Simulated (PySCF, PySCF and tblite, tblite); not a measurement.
# 4,4,4‐trifluorobutan‐2‐one (C4H5F3O): conformers and averaged spectra, part 2 of 3

PySCF and tblite. Atoms count from 0. Earlier steps stand in the parts before.

## Step 5: Couplings, conformer 1: B3LYP/pcJ-1+6-31G*

The job: settings as JSON, then the geometry in Å.

```
{"job": {"xc": "B3LYP", "basis": {"default": "6-31G*", "H": "pcJ-1", "F": "pcJ-1"}, "nuclei": ["H", "F", "P", "Si", "B"], "kind": "j"}, "charge": 0, "multiplicity": 1}
C      1.576156     0.028405    -0.470597
C      0.764770    -0.645107     0.592335
O      1.147234    -1.577079     1.242274
C     -0.628348    -0.048627     0.847800
C     -1.407701     0.303647    -0.402668
F     -1.402616    -0.678984    -1.314036
F     -2.694050     0.555680    -0.119125
F     -0.940777     1.398985    -1.023785
H      1.561036     1.108540    -0.347466
H      1.153037    -0.202380    -1.447588
H      2.598213    -0.339239    -0.438788
H     -0.515435     0.863664     1.439520
H     -1.215909    -0.767019     1.424394
```

Output:

```text
coarse grid: 11792 points
cycle   1  E = -529.9456361086  dE =  1.265e+00  |g| = 1.226e+00  |ddm| = 3.212e+00
cycle   2  E = -529.1718044796  dE =  7.738e-01  |g| = 2.387e+00  |ddm| = 2.952e+00
cycle   3  E = -530.1939111471  dE = -1.022e+00  |g| = 3.395e-01  |ddm| = 2.388e+00
cycle   4  E = -530.2154874286  dE = -2.158e-02  |g| = 1.179e-01  |ddm| = 3.209e-01
cycle   5  E = -530.2176966375  dE = -2.209e-03  |g| = 3.203e-02  |ddm| = 8.210e-02
cycle   6  E = -530.2179076092  dE = -2.110e-04  |g| = 6.327e-03  |ddm| = 2.553e-02
cycle   7  E = -530.2179152198  dE = -7.611e-06  |g| = 1.483e-03  |ddm| = 5.565e-03
final grid: 117712 points
cycle   8  E = -530.2057956149  dE = -1.306e-04  |g| = 8.891e-03  |ddm| = 2.045e-02
cycle   9  E = -530.2057671138  dE =  2.850e-05  |g| = 1.529e-02  |ddm| = 1.538e-02
cycle  10  E = -530.2058087831  dE = -4.167e-05  |g| = 2.521e-03  |ddm| = 1.135e-02
cycle  11  E = -530.2058099680  dE = -1.185e-06  |g| = 4.336e-04  |ddm| = 2.189e-03
cycle  12  E = -530.2058099911  dE = -2.314e-08  |g| = 1.876e-04  |ddm| = 3.200e-04
cycle  13  E = -530.2058099982  dE = -7.064e-09  |g| = 1.772e-05  |ddm| = 1.354e-04
cycle  14  E = -530.2058099982  dE = -6.935e-11  |g| = 3.324e-06  |ddm| = 1.993e-05
converged SCF energy = -530.2058099982

Indirect spin-spin couplings (Hz)
  i      j    bonds     total        FC       PSO       DSO        SD
  5 F    6 F    2     81.128    46.742   -18.386    -0.298    53.069
  5 F    7 F    2     63.179    38.222   -26.645    -0.196    51.797
  5 F    9 H    5      3.192     2.790    -1.403     1.800     0.005
  5 F   10 H    5      0.234     0.331     0.660    -0.763     0.006
  5 F   11 H    3     26.474    27.843     0.615    -2.002     0.019
  5 F   12 H    3     -1.269    -1.755     0.773    -0.145    -0.142
  6 F    7 F    2     81.314    46.423   -17.932    -0.281    53.103
  6 F    8 H    5     -0.541    -0.266     0.757    -1.005    -0.027
  6 F    9 H    5     -0.648    -0.126     0.612    -1.157     0.022
  6 F   11 H    3     -0.975    -0.901     0.307    -0.093    -0.287
  6 F   12 H    3      5.750     6.167    -0.256     0.525    -0.686
  7 F    8 H    5      5.118     5.291    -1.899     1.633     0.093
  7 F    9 H    5      4.057     3.770    -0.990     1.366    -0.089
  7 F   10 H    5      4.927     5.153     0.583    -0.877     0.068
  7 F   11 H    3      5.092     5.035     0.144     0.490    -0.578
  7 F   12 H    3     25.908    27.346     0.567    -1.958    -0.047
  8 H    9 H    2    -20.284   -20.015     1.654    -1.924         -
  8 H   10 H    2    -12.048   -11.544     1.984    -2.487         -
  8 H   11 H    4      0.684     0.356    -0.906     1.234         -
  8 H   12 H    4      0.562     1.074     1.049    -1.560         -
  9 H   10 H    2    -16.367   -15.959     1.835    -2.243         -
  9 H   11 H    4     -0.710    -0.355     0.766    -1.121         -
  9 H   12 H    4     -0.715    -0.270     0.883    -1.328         -
 10 H   11 H    4     -0.757    -0.352     0.837    -1.242         -
 10 H   12 H    4      1.584     2.150     1.166    -1.732         -
 11 H   12 H    2    -17.426   -17.225     1.355    -1.556         -
```

Run time: 37 s. Hardware: 1 thread of Arm Neoverse V2, shared host; peak memory 0.91 GiB.

Key values: HOMO -7.34 eV, LUMO -0.93 eV; dipole 1.63 D.

## Step 6: Couplings, conformer 2: B3LYP/pcJ-1+6-31G*

The job: settings as JSON, then the geometry in Å.

```
{"job": {"xc": "B3LYP", "basis": {"default": "6-31G*", "H": "pcJ-1", "F": "pcJ-1"}, "nuclei": ["H", "F", "P", "Si", "B"], "kind": "j"}, "charge": 0, "multiplicity": 1}
C     -1.987596    -0.241615    -0.051363
C     -0.542287    -0.651847    -0.042163
O     -0.163643    -1.786903    -0.050487
C      0.419115     0.542030    -0.018907
C      1.831509     0.147774     0.378125
F      2.617884     1.240107     0.468404
F      1.880057    -0.445200     1.575116
F      2.419756    -0.663367    -0.500859
H     -2.612301    -1.093833    -0.302992
H     -2.156869     0.569569    -0.754191
H     -2.259159     0.107884     0.943519
H      0.068091     1.300974     0.682024
H      0.463905     0.980930    -1.018702
```

Output:

```text
coarse grid: 11792 points
cycle   1  E = -529.9476657517  dE =  1.266e+00  |g| = 1.216e+00  |ddm| = 3.228e+00
cycle   2  E = -529.2462978154  dE =  7.014e-01  |g| = 2.306e+00  |ddm| = 2.905e+00
cycle   3  E = -530.1930001871  dE = -9.467e-01  |g| = 3.374e-01  |ddm| = 2.314e+00
cycle   4  E = -530.2146629256  dE = -2.166e-02  |g| = 1.094e-01  |ddm| = 3.148e-01
cycle   5  E = -530.2165687861  dE = -1.906e-03  |g| = 3.126e-02  |ddm| = 8.216e-02
cycle   6  E = -530.2167679347  dE = -1.991e-04  |g| = 5.449e-03  |ddm| = 2.538e-02
cycle   7  E = -530.2167734258  dE = -5.491e-06  |g| = 1.283e-03  |ddm| = 4.422e-03
final grid: 117712 points
cycle   8  E = -530.2048458465  dE = -1.269e-04  |g| = 8.567e-03  |ddm| = 1.845e-02
cycle   9  E = -530.2048169414  dE =  2.891e-05  |g| = 1.506e-02  |ddm| = 1.563e-02
cycle  10  E = -530.2048584267  dE = -4.149e-05  |g| = 2.387e-03  |ddm| = 1.157e-02
cycle  11  E = -530.2048594879  dE = -1.061e-06  |g| = 4.011e-04  |ddm| = 2.024e-03
cycle  12  E = -530.2048595062  dE = -1.826e-08  |g| = 1.818e-04  |ddm| = 2.812e-04
cycle  13  E = -530.2048595126  dE = -6.437e-09  |g| = 1.723e-05  |ddm| = 1.276e-04
cycle  14  E = -530.2048595127  dE = -6.628e-11  |g| = 5.002e-06  |ddm| = 2.166e-05
converged SCF energy = -530.2048595127

Indirect spin-spin couplings (Hz)
  i      j    bonds     total        FC       PSO       DSO        SD
  5 F    6 F    2     77.236    40.927   -18.132    -0.282    54.723
  5 F    7 F    2     72.729    37.900   -19.520    -0.295    54.645
  5 F    8 H    5      1.463     1.510     0.928    -1.083     0.108
  5 F    9 H    5     -0.279    -0.364     0.665    -0.580     0.000
  5 F   10 H    5     -0.290    -0.243     0.619    -0.627    -0.038
  5 F   11 H    3      2.421     2.641     0.014     0.382    -0.616
  5 F   12 H    3      0.287     0.425     0.188     0.140    -0.466
  6 F    7 F    2     62.175    36.142   -23.850    -0.258    50.140
  6 F    8 H    5     -0.361    -0.082     0.564    -0.806    -0.036
  6 F   10 H    5      0.222     0.333    -0.021    -0.037    -0.053
  6 F   11 H    3     -0.122    -0.680     0.728     0.100    -0.270
  6 F   12 H    3     21.967    23.118     0.797    -2.025     0.077
  7 F   11 H    3     20.964    22.158     0.761    -2.012     0.057
  7 F   12 H    3      2.165     1.689     0.559     0.316    -0.400
  8 H    9 H    2    -12.085   -11.516     2.174    -2.743         -
  8 H   10 H    2    -16.385   -15.913     2.118    -2.590         -
  8 H   11 H    4      1.029     1.498     1.008    -1.477         -
  8 H   12 H    4     -0.712    -0.325     0.802    -1.189         -
  9 H   10 H    2    -19.241   -18.850     2.139    -2.530         -
  9 H   11 H    4     -0.341    -0.563    -0.453     0.675         -
  9 H   12 H    4      1.018     0.648    -0.903     1.274         -
 10 H   11 H    4      1.029     0.631    -0.977     1.375         -
 10 H   12 H    4     -0.214     0.093     0.720    -1.027         -
 11 H   12 H    2    -18.532   -18.348     1.400    -1.584         -
```

Wall time 36 s (1 thread of Arm Neoverse V2, shared host); peak memory 0.91 GiB.

In short: HOMO -7.35 eV, LUMO -0.89 eV; dipole 4.25 D.

## Step 7: Excited states, conformer 1: PBE0/def2-SVPD

The job: settings as JSON, then the geometry in Å.

```
{"job": {"xc": "PBE0", "basis": "def2-SVPD", "nstates": 6, "ntriplets": 0, "kind": "uv"}, "charge": 0, "multiplicity": 1}
C      1.576156     0.028405    -0.470597
C      0.764770    -0.645107     0.592335
O      1.147234    -1.577079     1.242274
C     -0.628348    -0.048627     0.847800
C     -1.407701     0.303647    -0.402668
F     -1.402616    -0.678984    -1.314036
F     -2.694050     0.555680    -0.119125
F     -0.940777     1.398985    -1.023785
H      1.561036     1.108540    -0.347466
H      1.153037    -0.202380    -1.447588
H      2.598213    -0.339239    -0.438788
H     -0.515435     0.863664     1.439520
H     -1.215909    -0.767019     1.424394
```

Output:

```text
coarse grid: 11792 points
cycle   1  E = -528.9851249757  dE =  1.238e+00  |g| = 1.097e+00  |ddm| = 4.646e+00
cycle   2  E = -528.4300147462  dE =  5.551e-01  |g| = 2.053e+00  |ddm| = 3.854e+00
cycle   3  E = -529.1988557984  dE = -7.688e-01  |g| = 2.798e-01  |ddm| = 3.014e+00
cycle   4  E = -529.2135873308  dE = -1.473e-02  |g| = 8.522e-02  |ddm| = 3.435e-01
cycle   5  E = -529.2147515936  dE = -1.164e-03  |g| = 2.332e-02  |ddm| = 8.646e-02
cycle   6  E = -529.2148627955  dE = -1.112e-04  |g| = 4.464e-03  |ddm| = 2.943e-02
cycle   7  E = -529.2148665987  dE = -3.803e-06  |g| = 9.038e-04  |ddm| = 7.306e-03
final grid: 117712 points
cycle   8  E = -529.2930857710  dE = -3.023e-05  |g| = 1.214e-02  |ddm| = 1.091e-01
cycle   9  E = -529.2930104017  dE =  7.537e-05  |g| = 2.330e-02  |ddm| = 3.423e-02
cycle  10  E = -529.2931138419  dE = -1.034e-04  |g| = 2.013e-03  |ddm| = 2.343e-02
cycle  11  E = -529.2931146254  dE = -7.835e-07  |g| = 2.838e-04  |ddm| = 2.292e-03
cycle  12  E = -529.2931146362  dE = -1.078e-08  |g| = 1.162e-04  |ddm| = 4.793e-04
cycle  13  E = -529.2931146387  dE = -2.524e-09  |g| = 2.051e-05  |ddm| = 1.567e-04
cycle  14  E = -529.2931146388  dE = -9.891e-11  |g| = 3.686e-06  |ddm| = 4.393e-05
converged SCF energy = -529.2931146388

Static polarisability (au): isotropic 53.639, principal 45.196 55.481 60.240

Singlet excitations
state   eV       nm        f      main configurations
  1   4.5015    275.4   0.00003   H->L 0.99
  2   7.2739    170.5   0.02769   H->L+1 0.96
  3   8.2905    149.5   0.01524   H->L+2 0.84
  4   8.4408    146.9   0.00424   H->L+3 0.66, H-2->L 0.16
  5   8.4685    146.4   0.00339   H-2->L 0.70, H->L+3 0.20
  6   8.6807    142.8   0.00950   H->L+5 0.83
```

Wall time 34 s (1 thread of Arm Neoverse V2, shared host); peak memory 0.85 GiB.

In short: HOMO -7.95 eV, LUMO -1.07 eV; dipole 1.82 D; S1 4.50 eV.

## Step 8: Excited states, conformer 2: PBE0/def2-SVPD

The job: settings as JSON, then the geometry in Å.

```
{"job": {"xc": "PBE0", "basis": "def2-SVPD", "nstates": 6, "ntriplets": 0, "kind": "uv"}, "charge": 0, "multiplicity": 1}
C     -1.987596    -0.241615    -0.051363
C     -0.542287    -0.651847    -0.042163
O     -0.163643    -1.786903    -0.050487
C      0.419115     0.542030    -0.018907
C      1.831509     0.147774     0.378125
F      2.617884     1.240107     0.468404
F      1.880057    -0.445200     1.575116
F      2.419756    -0.663367    -0.500859
H     -2.612301    -1.093833    -0.302992
H     -2.156869     0.569569    -0.754191
H     -2.259159     0.107884     0.943519
H      0.068091     1.300974     0.682024
H      0.463905     0.980930    -1.018702
```

Output:

```text
coarse grid: 11792 points
cycle   1  E = -528.9873378352  dE =  1.239e+00  |g| = 1.086e+00  |ddm| = 4.595e+00
cycle   2  E = -528.4881578339  dE =  4.992e-01  |g| = 1.978e+00  |ddm| = 3.575e+00
cycle   3  E = -529.1977741018  dE = -7.096e-01  |g| = 2.780e-01  |ddm| = 2.735e+00
cycle   4  E = -529.2123976735  dE = -1.462e-02  |g| = 8.041e-02  |ddm| = 3.407e-01
cycle   5  E = -529.2134464036  dE = -1.049e-03  |g| = 2.288e-02  |ddm| = 9.169e-02
cycle   6  E = -529.2135528832  dE = -1.065e-04  |g| = 3.921e-03  |ddm| = 2.858e-02
cycle   7  E = -529.2135557250  dE = -2.842e-06  |g| = 8.342e-04  |ddm| = 5.568e-03
final grid: 117712 points
cycle   8  E = -529.2918729466  dE = -2.257e-05  |g| = 1.252e-02  |ddm| = 1.007e-01
cycle   9  E = -529.2917923324  dE =  8.061e-05  |g| = 2.406e-02  |ddm| = 3.517e-02
cycle  10  E = -529.2919027738  dE = -1.104e-04  |g| = 2.008e-03  |ddm| = 2.414e-02
cycle  11  E = -529.2919035647  dE = -7.909e-07  |g| = 2.663e-04  |ddm| = 2.221e-03
cycle  12  E = -529.2919035737  dE = -9.029e-09  |g| = 1.179e-04  |ddm| = 3.967e-04
cycle  13  E = -529.2919035763  dE = -2.538e-09  |g| = 1.734e-05  |ddm| = 1.465e-04
cycle  14  E = -529.2919035763  dE = -6.662e-11  |g| = 6.751e-06  |ddm| = 3.576e-05
converged SCF energy = -529.2919035763

Static polarisability (au): isotropic 53.750, principal 45.163 55.626 60.462

Singlet excitations
state   eV       nm        f      main configurations
  1   4.5340    273.5   0.00004   H->L 0.99
  2   7.0177    176.7   0.01687   H->L+1 0.98
  3   8.1906    151.4   0.00473   H->L+2 0.90
  4   8.4183    147.3   0.00058   H-2->L 0.77, H-1->L 0.13
  5   8.4671    146.4   0.00531   H->L+3 0.91
  6   8.5719    144.6   0.00571   H->L+4 0.89
```

Run time: 29 s. Hardware: 1 thread of Arm Neoverse V2, shared host; peak memory 0.8 GiB.

This run: HOMO -7.93 eV, LUMO -1.01 eV; dipole 4.50 D; S1 4.53 eV.

## Step 9: The ensemble: properties at PBE0/pcSseg-1

The job: settings as JSON, then the geometry in Å.

```
{"job": {"study": "conf", "smiles": "CC(=O)CC(F)(F)F", "search": {"seed": 1148, "n_embed": 60, "ff_keep": 14, "window": 3.0, "nmax": 4, "temps": [250, 273.15, 298.15, 323.15, 373.15], "t_ref": 298.15, "order": 0.002}, "level": {"nmr": {"xc": "PBE0", "basis": "pcSseg-1"}, "j": {"xc": "B3LYP", "basis": {"default": "6-31G*", "H": "pcJ-1", "F": "pcJ-1"}, "nuclei": ["H", "F", "P", "Si", "B"]}, "uv": {"xc": "PBE0", "basis": "def2-SVPD", "nstates": 6, "ntriplets": 0}}, "kind": "conf"}, "charge": 0, "multiplicity": 1}
C      1.576156     0.028405    -0.470597
C      0.764770    -0.645107     0.592335
O      1.147234    -1.577079     1.242274
C     -0.628348    -0.048627     0.847800
C     -1.407701     0.303647    -0.402668
F     -1.402616    -0.678984    -1.314036
F     -2.694050     0.555680    -0.119125
F     -0.940777     1.398985    -1.023785
H      1.561036     1.108540    -0.347466
H      1.153037    -0.202380    -1.447588
H      2.598213    -0.339239    -0.438788
H     -0.515435     0.863664     1.439520
H     -1.215909    -0.767019     1.424394
```

Output:

```text
conformer  sym    E(xTB)   E(DFT)   G(298.15 K)  weight  dipole/D
    1     C1      0.000    0.000    0.000   0.6513    1.748
    2     C1      1.138    0.856    0.370   0.3487    4.381

mean shielding (ppm) by class
class atoms           250 K   273.15 K   298.15 K   323.15 K   373.15 K
  0 C  0            155.202    155.178    155.156    155.137    155.107
  1 C  1            -15.091    -15.069     -15.05    -15.032    -15.005
  2 O  2           -360.615    -360.21   -359.834   -359.512   -358.995
  3 C  3            134.174    134.251    134.322    134.382     134.48
  4 C  4             53.151     53.179     53.205     53.227     53.263
  5 F  5,6,7         248.66    248.738     248.81    248.872    248.972
  6 H  8,9,10        29.366     29.373     29.379     29.384     29.392
  7 H  11,12         28.657     28.658     28.659      28.66     28.661
```

The search (ETKDG and KDG, MMFF94s, GFN2-xTB) embedded 60 structures, kept 2 distinct ones after the force field and 2 after xTB; 2 were carried on (window 3.0 kcal/mol at the search's own energies). Energies: PBE0/pcSseg-1 with D3(BJ).

The conformers at 298 K:

```
no.  group  mirror pair  ΔE xTB  ΔE DFT    ΔG  weight (%)  μ (D)  O2–C1–C3–C4 (°)     A, B, C (GHz)
  1     C1          yes    0.00    0.00  0.00        65.1   1.75             -138  3.62, 1.40, 1.26
  2     C1          yes    1.14    0.86  0.37        34.9   4.38              -16  3.87, 1.34, 1.22
```

Energies in kcal/mol. ΔG holds xTB vibrations and rotation, symmetry numbers and mirror pairs.

Weights (%) by temperature:

```
no.  250 K  273 K  298 K  323 K  373 K
  1   69.9   67.4   65.1   63.2   60.0
  2   30.1   32.6   34.9   36.8   40.0
```

How the weights hang on the way they are made:

```
                      scheme    1   2  mean μ (D)
             DFT free energy   65  35        2.67
DFT energy, symmetry counted   81  19        2.25
            DFT energy alone   81  19        2.25
xTB energy, symmetry counted   87  13        2.08
             xTB free energy   75  25        2.40
       lowest conformer only  100   0        1.75
               equal weights   50  50        3.06
```

Shifts against references run at the same level (¹H TMS 31.72, ¹³C TMS 186.9, ¹⁷O H2O 336.1, ¹⁹F CFCl3 170.9 ppm of shielding), by class of atoms, at 298 K:

```
      atoms                                  environment  no. 1  no. 2  average
         C1                       ketone carbonyl carbon  202.3  201.4    202.0
         C4                                   CF3 carbon  134.1  133.0    133.7
         C3                      sp3 CH2 α to a carbonyl   53.7   50.6     52.6
         C0                methyl carbon α to a carbonyl   31.4   32.4     31.8
   H11, H12       hydrogen on an sp3 CH2 α to a carbonyl   3.07   3.03     3.06
H8, H9, H10  hydrogen on a methyl carbon α to a carbonyl   2.43   2.17     2.34
         O2                                ketone oxygen  701.7  685.2    695.9
 F5, F6, F7                      fluorine of a CF3 group  -76.8  -79.9    -77.9
```

Couplings (Hz, B3LYP/pcJ-1+6-31G*; one pair named for each class), from conformers that hold 100 % of the weight:

```
   pair  bonds  no. 1  no. 2  average
  F5–F6      2   75.2   70.7     73.6
H11–H12      2  -17.4  -18.5    -17.8
  H8–H9      2  -16.2  -15.9    -16.1
 F5–H11      3   10.2    8.0      9.4
```

Effective distances for nuclear Overhauser effects, ⟨r⁻⁶⟩^(−1/6) over all pairs of two classes (Å): H8···H11 3.17.

Lowest and brightest singlet by conformer (PBE0/def2-SVPD): no. 1 4.50 and 7.27 eV; no. 2 4.53 and 7.02 eV.

(Continued in part 3 of 3.)
